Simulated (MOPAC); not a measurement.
# PM7-HH run of C12H10N2Nb (NbCp2(CN)2)

What is the electrostatic solvation energy at fixed shape (COSMO, acetone) of C12H10N2Nb (NbCp2(CN)2) at PM7-HH? 

The results are computed with MOPAC 23.2.5.

6 further runs of the same task are left out: 1 that didn't finish, 5 set aside as unsound or not needed.

**1. The structure to begin with**

C12H10N2Nb has 25 atoms, charge 0, and is taken as a doublet. As SMILES, `N#[C][Nb+2]12345678([C]#N)(<-[cH]9[cH]->1[cH]->2[cH-]->3[cH]->49)<-[cH]1[cH]->5[cH]->6[cH-]->7[cH]->81`. Geometry: a GFN2-xTB relaxation, a rough one for these elements and not checked as a minimum. This is one conformer, not always the lowest.

Some bond lengths: Nb1–C2 2.411 Å, Nb1–C3 2.446 Å, C2–C3 1.410 Å, Nb1–C4 2.536 Å, C3–C4 1.418 Å, Nb1–C5 2.554 Å, C4–C5 1.417 Å, Nb1–C6 2.465 Å, C2–C6 1.412 Å, C5–C6 1.411 Å, Nb1–C12 2.457 Å, Nb1–C13 2.470 Å, C12–C13 1.406 Å, Nb1–C14 2.482 Å, C13–C14 1.422 Å, Nb1–C15 2.503 Å. Some angles: Nb1–C2–C3 74.5°, Nb1–C2–C6 75.3°, C3–C2–C6 108.3°, C2–Nb1–C3 33.7°, C2–Nb1–C4 54.9°, C2–Nb1–C5 54.7°, C2–Nb1–C6 33.6°, C2–Nb1–C12 79.3°, C2–Nb1–C13 109.8°, C2–Nb1–C14 132.5°.

**2. Energy and gradient at PM7-HH**

Contents of calc.mop:

```
RHF 1SCF MULLIK PRECISE GRADIENTS OPEN(1,1) DOUBLET PM7-HH THREADS=1 AUX(PRECISION=6)
job C12H10N2Nb
N#[C][Nb+2]12345678([C]#N)(<-[cH]9[cH]->1[cH]->2[cH-]->3[cH]->49)<-[cH]1[cH]->5[cH]->6[cH-]->7[cH]->81
Nb    0.000000  0    0.000000  0    0.000000  0   0   0   0
C     2.411434  1    0.000000  0    0.000000  0   1   0   0
C     1.410382  1   74.485850  1    0.000000  0   2   1   0
C     1.417631  1  107.792400  1  -69.191690  1   3   2   1
C     1.416814  1  107.890750  1    0.201010  1   4   3   2
C     1.410925  1  107.992710  1    0.586630  1   5   4   3
H     1.083312  1  125.390920  1  169.346540  1   2   3   4
H     1.083115  1  126.238070  1   -1.028840  1   3   2   7
H     1.083653  1  125.684130  1  172.360520  1   4   5   6
H     1.082932  1  126.079780  1  172.537940  1   5   6   2
H     1.082867  1  125.276890  1    1.599180  1   6   5  10
C     2.456874  1   79.328650  1  -23.268010  1   1   2   7
C     1.405964  1   73.919550  1 -156.712540  1  12   1   2
C     1.421795  1  107.829460  1  -66.056040  1  13  12   1
C     1.421556  1  107.657930  1   -1.154350  1  14  13  12
C     1.405224  1  107.907390  1    1.286970  1  15  14  13
H     1.082979  1  125.328840  1  172.161030  1  12  13  14
H     1.083218  1  126.395850  1    0.036170  1  13  12  17
H     1.084466  1  125.598900  1  169.873260  1  14  15  16
H     1.082930  1  126.340100  1  172.211970  1  15  16  12
H     1.083084  1  125.324140  1    0.290790  1  16  15  20
C     2.123484  1  120.902830  1  112.793440  1   1   2   7
N     1.148713  1  119.132480  1   -5.484920  1  22  15  20
C     2.123922  1   88.873690  1  117.355130  1   1  22  15
N     1.149084  1  120.714180  1   12.906770  1  24   5  10
```

Launch:

```sh
$ mopac calc.mop
```

calc.out:

```text
MOPAC v23.2.5
PM7-HH CALCULATION RESULTS
[...]
           Empirical Formula: C12 H10 N2 Nb  =    25 atoms
      MOLECULAR POINT GROUP   :   C1
[...]
     SCF FIELD WAS ACHIEVED
[...]
          FINAL HEAT OF FORMATION =        115.51783 KCAL/MOL =     483.32662 KJ/MOL
          COSMO AREA              =        221.58 SQUARE ANGSTROMS
          COSMO VOLUME            =        266.42 CUBIC ANGSTROMS
          GRADIENT NORM           =        234.94802          =       46.98960 PER ATOM
          IONIZATION POTENTIAL    =          8.526860 EV          STATE:   1 DOUBLET A
          HOMO (SOMO) LUMO (EV)   =       -9.458 ( -5.049) -0.038
          NO. OF FILLED LEVELS    =         36
          AND NO. OF OPEN LEVELS  =          1
          MOLECULAR WEIGHT        =        275.1308         POINT GROUP:  C1
[...]
                             CARTESIAN COORDINATES
   1   Nb        0.000000000     0.000000000     0.000000000
   2    C        2.411434000     0.000000000     0.000000000
   3    C        2.034190170     1.358993922     0.000000000
   4    C        1.456279608     1.648135656    -1.261782109
   5    C        1.476946864     0.459550368    -2.032625665
   6    C        2.052056098    -0.560446243    -1.245500746
   7    H        3.023390198    -0.481253225     0.753305937
   8    H        2.289315811     2.094299751     0.753242556
   9    H        1.183284795     2.632114070    -1.624499819
  10    H        1.202322484     0.380799411    -3.077193257
  11    H        2.314683613    -1.549884334    -1.598544644
  12    C        0.454952256    -1.997852968     1.355666558
  13    C       -0.836596142    -2.171209275     0.827854948
[...]
              NET ATOMIC CHARGES AND DIPOLE CONTRIBUTIONS
  ATOM NO.   TYPE          CHARGE      No. of ELECS.   s-Pop       p-Pop       d-Pop
    1         Nb           0.731420        4.2686     0.80510     0.00399     3.45950
    2          C          -0.209100        4.2091     1.07113     3.13797
    3          C          -0.219285        4.2193     1.07587     3.14342
    4          C          -0.223752        4.2238     1.08278     3.14097
    5          C          -0.196860        4.1969     1.08431     3.11255
    6          C          -0.216534        4.2165     1.07646     3.14007
    7          H           0.190242        0.8098     0.80976
    8          H           0.196570        0.8034     0.80343
    9          H           0.202208        0.7978     0.79779
   10          H           0.200060        0.7999     0.79994
   11          H           0.192883        0.8071     0.80712
   12          C          -0.203531        4.2035     1.07542     3.12811
[...]
 DIPOLE           X         Y         Z       TOTAL
 POINT-CHG.     4.425    -2.425     2.344     5.564
 HYBRID        -0.084     0.044    -0.041     0.104
 SUM            4.341    -2.380     2.302     5.460
[...]
 * JOB ENDED NORMALLY *
[...]
```

It took 0.56 s on 1 thread of Arm Neoverse N1, shared host.

**3. Energy and gradient at PM7-HH (COSMO acetone)**

Contents of job.mop:

```
MULLIK RHF PRECISE EPS=20.5 1SCF DOUBLET GRADIENTS PM7-HH THREADS=1 AUX(PRECISION=6)


Nb    0.000000  0    0.000000  0    0.000000  0   0   0   0
C     2.411434  1    0.000000  0    0.000000  0   1   0   0
C     1.410382  1   74.485850  1    0.000000  0   2   1   0
C     1.417631  1  107.792400  1  -69.191690  1   3   2   1
C     1.416814  1  107.890750  1    0.201010  1   4   3   2
C     1.410925  1  107.992710  1    0.586630  1   5   4   3
H     1.083312  1  125.390920  1  169.346540  1   2   3   4
H     1.083115  1  126.238070  1   -1.028840  1   3   2   7
H     1.083653  1  125.684130  1  172.360520  1   4   5   6
H     1.082932  1  126.079780  1  172.537940  1   5   6   2
H     1.082867  1  125.276890  1    1.599180  1   6   5  10
C     2.456874  1   79.328650  1  -23.268010  1   1   2   7
C     1.405964  1   73.919550  1 -156.712540  1  12   1   2
C     1.421795  1  107.829460  1  -66.056040  1  13  12   1
C     1.421556  1  107.657930  1   -1.154350  1  14  13  12
C     1.405224  1  107.907390  1    1.286970  1  15  14  13
H     1.082979  1  125.328840  1  172.161030  1  12  13  14
H     1.083218  1  126.395850  1    0.036170  1  13  12  17
H     1.084466  1  125.598900  1  169.873260  1  14  15  16
H     1.082930  1  126.340100  1  172.211970  1  15  16  12
H     1.083084  1  125.324140  1    0.290790  1  16  15  20
C     2.123484  1  120.902830  1  112.793440  1   1   2   7
N     1.148713  1  119.132480  1   -5.484920  1  22  15  20
C     2.123922  1   88.873690  1  117.355130  1   1  22  15
N     1.149084  1  120.714180  1   12.906770  1  24   5  10
```

Launch:

```sh
$ mopac job.mop
```

job.out:

```text
MOPAC v23.2.5
PM7-HH CALCULATION RESULTS
[...]
           Empirical Formula: C12 H10 N2 Nb  =    25 atoms
      MOLECULAR POINT GROUP   :   C1
[...]
     SCF FIELD WAS ACHIEVED
[...]
          FINAL HEAT OF FORMATION =        100.84946 KCAL/MOL =     421.95414 KJ/MOL
          VAN DER WAALS AREA      =        221.58 SQUARE ANGSTROMS
          DIELECTRIC ENERGY       =      -8959.40119 EV
          COSMO AREA              =        221.58 SQUARE ANGSTROMS
          COSMO VOLUME            =        266.42 CUBIC ANGSTROMS
          GRADIENT NORM           =        242.84742          =       48.56948 PER ATOM
          IONIZATION POTENTIAL    =          8.514608 EV          STATE:   1 DOUBLET A
          HOMO (SOMO) LUMO (EV)   =       -9.320 ( -5.071)  0.005
          NO. OF FILLED LEVELS    =         36
          AND NO. OF OPEN LEVELS  =          1
          MOLECULAR WEIGHT        =        275.1308         POINT GROUP:  C1
[...]
                             CARTESIAN COORDINATES
   1   Nb        0.000000000     0.000000000     0.000000000
   2    C        2.411434000     0.000000000     0.000000000
   3    C        2.034190170     1.358993922     0.000000000
   4    C        1.456279608     1.648135656    -1.261782109
   5    C        1.476946864     0.459550368    -2.032625665
   6    C        2.052056098    -0.560446243    -1.245500746
   7    H        3.023390198    -0.481253225     0.753305937
   8    H        2.289315811     2.094299751     0.753242556
   9    H        1.183284795     2.632114070    -1.624499819
  10    H        1.202322484     0.380799411    -3.077193257
  11    H        2.314683613    -1.549884334    -1.598544644
  12    C        0.454952256    -1.997852968     1.355666558
  13    C       -0.836596142    -2.171209275     0.827854948
[...]
              NET ATOMIC CHARGES AND DIPOLE CONTRIBUTIONS
  ATOM NO.   TYPE          CHARGE      No. of ELECS.   s-Pop       p-Pop       d-Pop
    1         Nb           0.751422        4.2486     0.79165     0.00406     3.45286
    2          C          -0.206976        4.2070     1.07764     3.12934
    3          C          -0.223151        4.2232     1.08104     3.14211
    4          C          -0.240797        4.2408     1.08606     3.15474
    5          C          -0.211999        4.2120     1.08775     3.12425
    6          C          -0.215999        4.2160     1.08255     3.13345
    7          H           0.211250        0.7888     0.78875
    8          H           0.212255        0.7877     0.78775
    9          H           0.212010        0.7880     0.78799
   10          H           0.210750        0.7893     0.78925
   11          H           0.211852        0.7881     0.78815
   12          C          -0.200527        4.2005     1.08193     3.11859
[...]
 DIPOLE           X         Y         Z       TOTAL
 POINT-CHG.     6.461    -3.538     3.409     8.116
 HYBRID        -0.258     0.140    -0.132     0.322
 SUM            6.203    -3.397     3.276     7.795
[...]
 * JOB ENDED NORMALLY *
[...]
```

Run time: 0.69 s. Hardware: 1 thread of Arm Neoverse N1, shared host.

**4. Summary of results**

At PM7-HH:

| quantity | value |
| --- | --- |
| gas phase: dipole moment | 5.46 D |
| gas phase: heat of formation | 115.5 kcal/mol |
| COSMO, acetone: dipole moment | 7.79 D |
| COSMO, acetone: heat of formation | 100.8 kcal/mol |
| energy change from gas to solvent at fixed shape | -0.636 eV |

The solvent model (COSMO, acetone) lowers the energy by 0.64 eV (−61.4 kJ/mol) at the same shape. It holds the electrostatic part alone, without cavity or dispersion terms. Mulliken charges (COSMO, acetone) run from -0.49 on N23 to +0.97 on Nb1.
